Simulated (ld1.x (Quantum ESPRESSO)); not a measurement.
**Pseudopotential generation for chlorine: PAW, LDA (PZ)**

Task: generate the file, and judge it by its errors in other configurations, its logarithmic derivatives, its ghosts and its cutoff.

The numbers are computed with ld1.x (Quantum ESPRESSO) 7.5 (LDA (PZ), scalar-relativistic, spin-unpolarised reference atom).

## 1. The atom and the settings

Typed settings, in words:

- element: chlorine (Cl, Z = 17)
- type: PAW
- frozen core: [Ne]
- valence charge: 7
- reference configuration: 3s2 3p4 (charge +1)
- partial waves: 3s (bound): rcut 1.15, rcutus 1.35 bohr; 3s channel at -0.3 Ry: rcut 1.15, rcutus 1.35 bohr; 3p (bound): rcut 0.75, rcutus 1.00 bohr; 3p channel at -0.85 Ry: rcut 0.75, rcutus 1.00 bohr
- local potential: all-electron potential smoothed inside 1.00 bohr (lloc = -1)
- core correction: Bessel-smoothed model core inside 0.70 bohr
- augmentation charge: PSQ, inside the norm-conserving radii

The outer shells as boxes (Hund's rule for the drawing; the calculation is spin-unpolarised):

```
[Ne] core
3s [↑↓]
3p [↑↓][↑ ][↑ ]
```

An earlier all-electron run gives the scale for the radii.

All-electron outer shells of the reference configuration (LDA (PZ), scalar-relativistic, ld1.x):

| shell | level (eV) | outermost node (bohr) | outermost maximum (bohr) |
| --- | --- | --- | --- |
| 2p | -204.46 | – | 0.30 |
| 3s | -32.06 | 0.56 | 1.26 |
| 3p | -19.51 | 0.53 | 1.39 |
| 3d | -4.08 | – | 2.21 |

## 2. Generation

Input file Cl.in:

```
 &input
   title='Cl', zed=17., rel=1, dft='PZ', iswitch=3,
   config='[Ne] 3s2 3p4',
   nld=2, rlderiv=1.50, eminld=-4.0, emaxld=5.0, deld=0.02
 /
 &inputp
   pseudotype=3, lpaw=.true., tm=.true., lloc=-1, rcloc=1.00,
   nlcc=.true., new_core_ps=.true., rcore=0.70,
   which_augfun='PSQ', rmatch_augfun_nc=.true.,
   file_pseudopw='Cl.UPF', file_wfcaegen='ae.wfc', file_wfcncgen='nc.wfc', file_beta='beta', file_chi='chi', file_wfcusgen='us.wfc'
 /
4
3S  1  0   2.00   0.00  1.15  1.35  0.0
3S  1  0   0.00  -0.30  1.15  1.35  0.0
3P  2  1   4.00   0.00  0.75  1.00  0.0
3P  2  1   0.00  -0.85  0.75  1.00  0.0
 &test
   configts(1)='3s2 3p4'
 /
```

Started as:

```console
$ ld1.x < Cl.in > Cl.out
```

The output, Cl.out (without the banner and most projector matrices):

```text
     Program LD1 v.7.5
     --------------------------- All-electron run ----------------------------

     Cl
     scalar relativistic calculation

     atomic number is 17.00
     dft =PZ   lsd =0 sic =0 latt =0  beta=0.20 tr2=1.0E-14
     Exchange-correlation= PZ
                           (   1   1   0   0   0   0   0)
     mesh =1157 r(mesh) = 101.16842 a.u. xmin = -7.00 dx = 0.01250
     1 Ry =  13.60569312 eV, c = 137.03599908

     n l     nl                  e(Ry)          e(Ha)          e(eV)
     1 0     1S 1( 2.00)      -202.4911      -101.2455     -2755.0317
     2 0     2S 1( 2.00)       -19.4423        -9.7211      -264.5255
     2 1     2P 1( 6.00)       -15.0279        -7.5139      -204.4644
     3 0     3S 1( 2.00)        -2.3565        -1.1783       -32.0619
     3 1     3P 1( 4.00)        -1.4341        -0.7170       -19.5116

     final scf error:  4.3E-15 reached in  26 iterations

     Etot =    -919.204028 Ry,    -459.602014 Ha,  -12506.407922 eV

     Ekin =     922.688879 Ry,     461.344439 Ha,   12553.821734 eV
     Encl =   -2180.903545 Ry,   -1090.451773 Ha,  -29672.704369 eV
     Eh   =     391.702473 Ry,     195.851237 Ha,    5329.383644 eV
     Exc  =     -52.691835 Ry,     -26.345917 Ha,    -716.908931 eV

     normalization and overlap integrals

     s(1S/1S) =  1.000000  <r> =   0.0912  <r2> =    0.0112  r(max) =   0.0596
     s(2S/2S) =  1.000000  <r> =   0.4458  <r2> =    0.2362  r(max) =   0.3649
     s(2P/2P) =  1.000000  <r> =   0.4075  <r2> =    0.2070  r(max) =   0.3025
     s(3S/3S) =  1.000000  <r> =   1.4901  <r2> =    2.5703  r(max) =   1.2577
     s(3P/3P) =  1.000000  <r> =   1.7058  <r2> =    3.4410  r(max) =   1.3900

     ------------------------ End of All-electron run ------------------------

     --------------------- Generating PAW atomic setup --------------------

      Generating local potential from pseudized AE potential:
      Matching radius rcloc =   1.0000

      Local pseudo, rcloc= 0.992 Estimated cut-off energy=    24.09 Ry

      Computing core charge for nlcc:

       r > 0.71 : true rho core
      Core charge pseudized with two Bessel functions
      Integrated core pseudo-charge :   6.34
      Wfc-us  3S rcutus= 1.339  Estimated cut-off energy=    25.29 Ry
      Wfc-us  3S rcutus= 1.339  Estimated cut-off energy=    29.14 Ry
      Wfc-us  3P rcutus= 0.992  Estimated cut-off energy=    70.96 Ry
      Wfc-us  3P rcutus= 0.992  Estimated cut-off energy=    71.65 Ry

     Required augmentation: PSQ   radius:    1.350000

     Q pseudized with Bessel functions
     Expected ecutrho=     456.5353 due to l1=  1   l2=  1

     Estimated PAW energy =  -75.455665 Ryd

     The PAW screened D coefficients
     3.25994     2.81638     0.00000     0.00000
     2.81638     2.43975     0.00000     0.00000
     0.00000     0.00000     0.46304     0.67673
     0.00000     0.00000     0.67673     0.98671

     The PAW descreened D coefficients (US)
     1.85885     1.48478     0.00000     0.00000
     1.48478     1.18865     0.00000     0.00000
     0.00000     0.00000     1.26043     1.76509
     0.00000     0.00000     1.76509     2.47118

     ------------------- End of pseudopotential generation -------------------

     [... the all-electron block is printed once more ...]


     Computing logarithmic derivative in   1.50766
     Computing logarithmic derivative in   1.50766
     Computing the partial wave expansion
     R is outside the sphere for l=    0 j= 0.00
     R is outside the sphere for l=    0 j= 0.00
     R is outside the sphere for l=    1 j= 0.00
     R is outside the sphere for l=    1 j= 0.00

     ---------------------- Testing the pseudopotential ----------------------

     Cl
     scalar relativistic calculation

     atomic number is 17.00   valence charge is  7.00
     dft = SLA  PZ   NOGX NOGC   lsd =0 sic =0 latt =0  beta=0.20 tr2=1.0E-14
     mesh =1157 r(mesh) = 101.16842 xmin = -7.00 dx = 0.01250

     n l     nl             e AE (Ry)        e PS (Ry)    De AE-PS (Ry)
     1 0     3S   1( 2.00)       -2.35650       -2.35653        0.00003
     2 1     3P   1( 4.00)       -1.43407       -1.43407       -0.00000

     eps = 8.8E-18  iter =  4

     Etot =    -919.204028 Ry,    -459.602014 Ha,  -12506.407922 eV
     Etotps =   -75.455636 Ry,     -37.727818 Ha,   -1026.626234 eV

     Ekin =      37.394133 Ry,      18.697066 Ha,     508.773094 eV
     Encl =     -80.103425 Ry,     -40.051713 Ha,   -1089.862621 eV
     Ehrt =      19.945462 Ry,       9.972731 Ha,     271.371832 eV
     Ecxc =     -52.691806 Ry,     -26.345903 Ha,    -716.908537 eV
     (Ecc =     -16.969778 Ry,      -8.484889 Ha,    -230.885586 eV)

     ---------------------- End of pseudopotential test ----------------------
```

It took 1.1 s on 1 thread, shared host. This counts the later configuration tests of the new file too.

Partial waves on a coarse radial grid (AE all-electron, PS pseudo):

| r (bohr) | 3s AE | 3s PS | 3p AE | 3p PS |
| --- | --- | --- | --- | --- |
| 0.068 | 0.2128 | 0.0673 | -0.1262 | 0.0015 |
| 0.135 | -0.0643 | 0.1335 | -0.2893 | 0.0064 |
| 0.202 | -0.3187 | 0.1996 | -0.3780 | 0.0159 |
| 0.270 | -0.4421 | 0.2662 | -0.3839 | 0.0319 |
| 0.338 | -0.4387 | 0.3322 | -0.3252 | 0.0564 |
| 0.405 | -0.3480 | 0.3964 | -0.2269 | 0.0906 |
| 0.473 | -0.2039 | 0.4603 | -0.1050 | 0.1364 |
| 0.540 | -0.0384 | 0.5215 | 0.0234 | 0.1925 |
| 0.608 | 0.1334 | 0.5813 | 0.1525 | 0.2595 |
| 0.675 | 0.2938 | 0.6374 | 0.2725 | 0.3330 |
| 0.742 | 0.4382 | 0.6900 | 0.3816 | 0.4109 |
| 0.810 | 0.5645 | 0.7390 | 0.4793 | 0.4903 |
| 0.878 | 0.6689 | 0.7829 | 0.5633 | 0.5658 |
| 0.945 | 0.7508 | 0.8205 | 0.6325 | 0.6326 |
| 1.013 | 0.8137 | 0.8521 | 0.6895 | 0.6895 |
| 1.080 | 0.8577 | 0.8764 | 0.7337 | 0.7337 |
| 1.148 | 0.8861 | 0.8933 | 0.7672 | 0.7672 |
| 1.215 | 0.9003 | 0.9022 | 0.7904 | 0.7904 |
| 1.283 | 0.9027 | 0.9028 | 0.8050 | 0.8050 |
| 1.350 | 0.8953 | 0.8953 | 0.8117 | 0.8117 |
| 1.418 | 0.8797 | 0.8797 | 0.8119 | 0.8119 |
| 1.485 | 0.8579 | 0.8579 | 0.8064 | 0.8064 |
| 1.553 | 0.8309 | 0.8309 | 0.7962 | 0.7962 |
| 1.620 | 0.8005 | 0.8005 | 0.7821 | 0.7821 |
| 1.688 | 0.7669 | 0.7669 | 0.7647 | 0.7647 |
| 1.755 | 0.7321 | 0.7321 | 0.7450 | 0.7450 |

## 3. Configuration tests

Input file Cl.test.in:

```
 &input
   title='Cl', zed=17., rel=1, dft='PZ', iswitch=2,
   config='[Ne] 3s2 3p4'
 /
 &test
   file_pseudo='Cl.UPF', nconf=10,
   configts(1)='3s2 3p4',
   configts(2)='3s2 3p5',
   configts(3)='3s2 3p3',
   configts(4)='3s2 3p2',
   configts(5)='3s1 3p6',
   configts(6)='3s2 3p4.5',
   configts(7)='3s2 3p1',
   configts(8)='3s2 3p5.3',
   configts(9)='3s2 3p4', lsdts(9)=1,
   configts(10)='3s2 3p5', lsdts(10)=1
 /
```

Started as:

```console
$ ld1.x < Cl.test.in > Cl.test.out
```

Cl.test.out, the pseudopotential blocks:

```text
     ---------------------- Testing the pseudopotential ----------------------

     Cl
     scalar relativistic calculation

     atomic number is 17.00   valence charge is  7.00
     dft =SLA  PZ   NOGX NOGC   lsd =0 sic =0 latt =0  beta=0.20 tr2=1.0E-14
     mesh =1157 r(mesh) = 101.16842 xmin = -7.00 dx = 0.01250

     n l     nl             e AE (Ry)        e PS (Ry)    De AE-PS (Ry)
     1 0     3S   1( 2.00)       -2.35650       -2.35653        0.00003
     2 1     3P   1( 4.00)       -1.43407       -1.43407       -0.00000

     eps = 8.8E-18  iter =  4

     Etot =    -919.204028 Ry,    -459.602014 Ha,  -12506.407922 eV
     Etotps =   -75.455636 Ry,     -37.727818 Ha,   -1026.626234 eV

     Ekin =      37.394133 Ry,      18.697066 Ha,     508.773094 eV
     Encl =     -80.103425 Ry,     -40.051713 Ha,   -1089.862621 eV
     Ehrt =      19.945462 Ry,       9.972731 Ha,     271.371832 eV
     Ecxc =     -52.691806 Ry,     -26.345903 Ha,    -716.908537 eV
     (Ecc =     -16.969778 Ry,      -8.484889 Ha,    -230.885586 eV)

     ---------------------- End of pseudopotential test ----------------------

     ---------------------- Testing the pseudopotential ----------------------

     Cl
     [...]
     n l     nl             e AE (Ry)        e PS (Ry)    De AE-PS (Ry)
     1 0     3S   1( 2.00)       -1.52098       -1.52093       -0.00005
     2 1     3P   1( 5.00)       -0.63983       -0.63978       -0.00005

     eps = 1.5E-15  iter =  6

     Etot =    -920.230930 Ry,    -460.115465 Ha,  -12520.379635 eV
     Etotps =   -76.482583 Ry,     -38.241291 Ha,   -1040.598551 eV
     dEtot_ae =      -1.026902 Ry
     dEtot_ps =      -1.026946 Ry,   Delta E=       0.000044 Ry

     [...]
     ---------------------- End of pseudopotential test ----------------------

     ---------------------- Testing the pseudopotential ----------------------

     Cl
     [...]
     n l     nl             e AE (Ry)        e PS (Ry)    De AE-PS (Ry)
     1 0     3S   1( 2.00)       -3.29786       -3.29846        0.00061
     2 1     3P   1( 3.00)       -2.33468       -2.33521        0.00053

     eps = 2.4E-16  iter =  6

     Etot =    -917.327770 Ry,    -458.663885 Ha,  -12480.880132 eV
     Etotps =   -73.579027 Ry,     -36.789514 Ha,   -1001.093668 eV
     dEtot_ae =       1.876258 Ry
     dEtot_ps =       1.876609 Ry,   Delta E=      -0.000351 Ry

     [...]
     ---------------------- End of pseudopotential test ----------------------

     ---------------------- Testing the pseudopotential ----------------------

     Cl
     [...]
     n l     nl             e AE (Ry)        e PS (Ry)    De AE-PS (Ry)
     1 0     3S   1( 2.00)       -4.32494       -4.32719        0.00225
     2 1     3P   1( 2.00)       -3.32330       -3.32538        0.00209

     eps = 2.4E-15  iter =  6

     Etot =    -914.505764 Ry,    -457.252882 Ha,  -12442.484780 eV
     Etotps =   -70.755623 Ry,     -35.377811 Ha,    -962.679292 eV
     dEtot_ae =       4.698264 Ry
     dEtot_ps =       4.700013 Ry,   Delta E=      -0.001749 Ry

     [...]
     ---------------------- End of pseudopotential test ----------------------

     ---------------------- Testing the pseudopotential ----------------------

     Cl
     [...]
     n l     nl             e AE (Ry)        e PS (Ry)    De AE-PS (Ry)
     1 0     3S   1( 1.00)       -1.56889       -1.56888       -0.00001
     2 1     3P   1( 6.00)       -0.67904       -0.67900       -0.00003

     eps = 5.6E-15  iter =  6

     Etot =    -919.345387 Ry,    -459.672693 Ha,  -12508.331203 eV
     Etotps =   -75.597008 Ry,     -37.798504 Ha,   -1028.549697 eV
     dEtot_ae =      -0.141359 Ry
     dEtot_ps =      -0.141372 Ry,   Delta E=       0.000013 Ry

     [...]
     ---------------------- End of pseudopotential test ----------------------

     ---------------------- Testing the pseudopotential ----------------------

     Cl
     [...]
     n l     nl             e AE (Ry)        e PS (Ry)    De AE-PS (Ry)
     1 0     3S   1( 2.00)       -1.92373       -1.92368       -0.00005
     2 1     3P   1( 4.50)       -1.02204       -1.02198       -0.00006

     eps = 4.8E-16  iter =  6

     Etot =    -919.816841 Ry,    -459.908420 Ha,  -12514.745667 eV
     Etotps =   -76.068483 Ry,     -38.034241 Ha,   -1034.964433 eV
     dEtot_ae =      -0.612813 Ry
     dEtot_ps =      -0.612846 Ry,   Delta E=       0.000033 Ry

     [...]
     ---------------------- End of pseudopotential test ----------------------

     ---------------------- Testing the pseudopotential ----------------------

     Cl
     [...]
     n l     nl             e AE (Ry)        e PS (Ry)    De AE-PS (Ry)
     1 0     3S   1( 2.00)       -5.42404       -5.42980        0.00576  !
     2 1     3P   1( 1.00)       -4.38710       -4.39252        0.00542  !

     eps = 2.6E-15  iter =  9

     Etot =    -910.656609 Ry,    -455.328305 Ha,  -12390.114366 eV
     Etotps =   -66.902633 Ry,     -33.451317 Ha,    -910.256695 eV
     dEtot_ae =       8.547419 Ry
     dEtot_ps =       8.553003 Ry,   Delta E=      -0.005585 Ry

     [...]
     ---------------------- End of pseudopotential test ----------------------

     ---------------------- Testing the pseudopotential ----------------------

     Cl
     [...]
     n l     nl             e AE (Ry)        e PS (Ry)    De AE-PS (Ry)
     1 0     3S   1( 2.00)       -1.29614       -1.29611       -0.00003
     2 1     3P   1( 5.30)       -0.42695       -0.42692       -0.00003

     eps = 2.2E-15  iter =  6

     Etot =    -920.390592 Ry,    -460.195296 Ha,  -12522.551944 eV
     Etotps =   -76.642248 Ry,     -38.321124 Ha,   -1042.770906 eV
     dEtot_ae =      -1.186564 Ry
     dEtot_ps =      -1.186612 Ry,   Delta E=       0.000048 Ry

     [...]
     ---------------------- End of pseudopotential test ----------------------

     ---------------------- Testing the pseudopotential ----------------------

     Cl
     [...]
     n l     nl             e AE (Ry)        e PS (Ry)    De AE-PS (Ry)
     1 0     3S   1( 1.00)       -2.41572       -2.41570       -0.00002
     2 1     3P   1( 3.00)       -1.48859       -1.48855       -0.00005
     1 0     3S   2( 1.00)       -2.27347       -2.27361        0.00014
     2 1     3P   2( 1.00)       -1.35817       -1.35825        0.00008

     eps = 2.2E-16  iter =  6

     Etot =    -919.268705 Ry,    -459.634353 Ha,  -12507.287899 eV
     Etotps =   -75.520258 Ry,     -37.760129 Ha,   -1027.505456 eV
     dEtot_ae =      -0.064677 Ry
     dEtot_ps =      -0.064622 Ry,   Delta E=      -0.000055 Ry

     [...]
     ---------------------- End of pseudopotential test ----------------------

     ---------------------- Testing the pseudopotential ----------------------

     Cl
     [...]
     n l     nl             e AE (Ry)        e PS (Ry)    De AE-PS (Ry)
     1 0     3S   1( 1.00)       -1.54928       -1.54921       -0.00007
     2 1     3P   1( 3.00)       -0.66499       -0.66492       -0.00007
     1 0     3S   2( 1.00)       -1.48747       -1.48746       -0.00001
     2 1     3P   2( 2.00)       -0.61024       -0.61022       -0.00002

     eps = 8.3E-15  iter =  7

     Etot =    -920.244599 Ry,    -460.122300 Ha,  -12520.565618 eV
     Etotps =   -76.496241 Ry,     -38.248121 Ha,   -1040.784384 eV
     dEtot_ae =      -1.040571 Ry
     dEtot_ps =      -1.040605 Ry,   Delta E=       0.000033 Ry

     [...]
     ---------------------- End of pseudopotential test ----------------------
```

Excitation and ionisation energies from 3s2 3p4, with the error of the potential. Spin-polarised rows fill open shells by Hund's rule and count from the unpolarised reference.

| valence configuration | charge | ΔE all-electron (eV) | error AE − PS (meV) |
| --- | --- | --- | --- |
| 3s2 3p5 | 0 | -13.972 | +0.6 |
| 3s2 3p3 | +2 | 25.528 | -4.8 |
| 3s2 3p2 | +3 | 63.923 | -24 |
| 3s1 3p6 | 0 | -1.923 | +0.2 |
| 3s2 3p4.5 | +0.5 | -8.338 | +0.4 |
| 3s2 3p1 | +4 | 116.294 | -76 |
| 3s2 3p5.3 | -0.3 | -16.144 | +0.7 |
| 3s2 3p4 (spin-polarised) | +1 | -0.880 | -0.7 |
| 3s2 3p5 (spin-polarised) | 0 | -14.158 | +0.4 |

## 4. Does it scatter like the atom?

Taken from the files of the generation run. The phase is arctan(r·u′/u) with u = r·R, unwrapped, with energies in Ry. A pole is an energy at which the radial function vanishes at the test radius. The pseudo phase is shifted by a multiple of π to meet the all-electron one at the reference energy. Levels narrower than the energy grid can be missing from the poles. The last column is the largest difference on the grid between −1 and +1 Ry.

| channel | radius (bohr) | reference (Ry) | poles AE | poles PS | window around the reference with phases within 0.05 rad (Ry) | largest difference near zero (rad) |
| --- | --- | --- | --- | --- | --- | --- |
| s | 1.51 | -2.36 | 2.31 | 2.30 | the whole range | 0.000 |
| p | 1.51 | -1.43 | 3.53 | 3.53 | the whole range | 0.000 |

Phases (rad) along the scan:

```
E (Ry)    s AE    s PS    p AE    p PS
 -4.00   0.689   0.689   1.023   1.023
 -3.52   0.427   0.427   0.938   0.938
 -3.04   0.037   0.037   0.814   0.813
 -2.56  -0.416  -0.416   0.625   0.625
 -2.08  -0.787  -0.787   0.332   0.332
 -1.60  -1.033  -1.033  -0.084  -0.084
 -1.12  -1.191  -1.191  -0.525  -0.524
 -0.64  -1.298  -1.298  -0.860  -0.860
 -0.16  -1.373  -1.373  -1.079  -1.079
  0.32  -1.430  -1.430  -1.222  -1.222
  0.80  -1.475  -1.475  -1.320  -1.320
  1.28  -1.511  -1.511  -1.391  -1.391
  1.76  -1.541  -1.541  -1.445  -1.445
  2.24  -1.567  -1.567  -1.487  -1.487
  2.72  -1.590  -1.591  -1.523  -1.522
  3.20  -1.612  -1.613  -1.553  -1.552
  3.68  -1.631  -1.633  -1.579  -1.579
  4.16  -1.650  -1.653  -1.603  -1.602
  4.64  -1.669  -1.672  -1.625  -1.624
```

## 5. Cutoff and ghost test in a Bessel basis

A separate test, outside the generator: the pseudo-atom's Hamiltonian at the reference potential is diagonalised in spherical Bessel functions j_l(qr) that vanish at 20 bohr, with q² up to the cutoff.

All-electron valence levels (Ry): 3s -2.3565, 3p -1.4341. The lowest levels of each channel (Ry) by cutoff; the last column sums, over occupied levels, occupation times the distance from the level at 400 Ry. A positive value at high cutoff is not a bound level.

```csv
cutoff (Ry),s #1,p #1,p #2,d #1,f #1,Σ f·Δε (mRy)
8,-2.3399,-1.3767,-0.2442,-0.2190,-0.0445,263.1
15,-2.3497,-1.4582,-0.2562,-0.2416,-0.0445,109.7
21,-2.3556,-1.4609,-0.2570,-0.2538,-0.0445,109.1
35,-2.3562,-1.4681,-0.2597,-0.2632,-0.0445,136.3
45,-2.3564,-3.4236,-1.4153,-0.2655,-0.0445,75.9
55,-2.3565,-6.5480,-1.4325,-0.2664,-0.0445,6.7
60,-2.3565,-7.5495,-1.4336,-0.2666,-0.0445,2.6
80,-2.3565,-9.3659,-1.4339,-0.2669,-0.0445,1.1
90,-2.3565,-9.5734,-1.4340,-0.2669,-0.0445,0.8
110,-2.3565,-9.7144,-1.4341,-0.2670,-0.0445,0.3
400,-2.3565,-9.7268,-1.4342,-0.2670,-0.0445,0.0
```

The sum stays within 10 mRy from 55 Ry and within 1 mRy from 90 Ry. The sum leaves out empty levels, which can need more. Ghost test: ghost state, bound below the all-electron valence or empty levels of the same l: p at -132.3 eV.

## 6. Results

```
                                                quantity                 value
               cutoffs for 10 and 1 mRy, occupied levels       55 Ry and 90 Ry
                                            bound ghosts       p at -132.34 eV
         largest test error (AE − PS), unpolarised tests  -76 meV, for 3s2 3p1
largest phase difference near zero energy, channels read             0.000 rad
         lowest eigenvalue of the overlap (Bessel basis)             0.398 (s)
               density cutoff estimated by the generator                457 Ry
```

It has a bound ghost (p), a state that the atom doesn't have, and that rules the file out. The worst unpolarised test, 3s2 3p1, is off by 76 meV on 116.3 eV; by total energies transferability rates as fair. That test lies far up in energy; among those under 40 eV, nearer to bonding, the largest error is 4.8 meV. By its cutoff, 55 Ry for the looser tolerance, it is of middling hardness. The slowest occupied level is 3p: taken alone it needs 60 Ry to come within 1 mRy, against 21 Ry for 3s. Near zero energy the phases of the channels with partial waves agree within 0.001 rad. All of this concerns the isolated atom, not yet a solid.
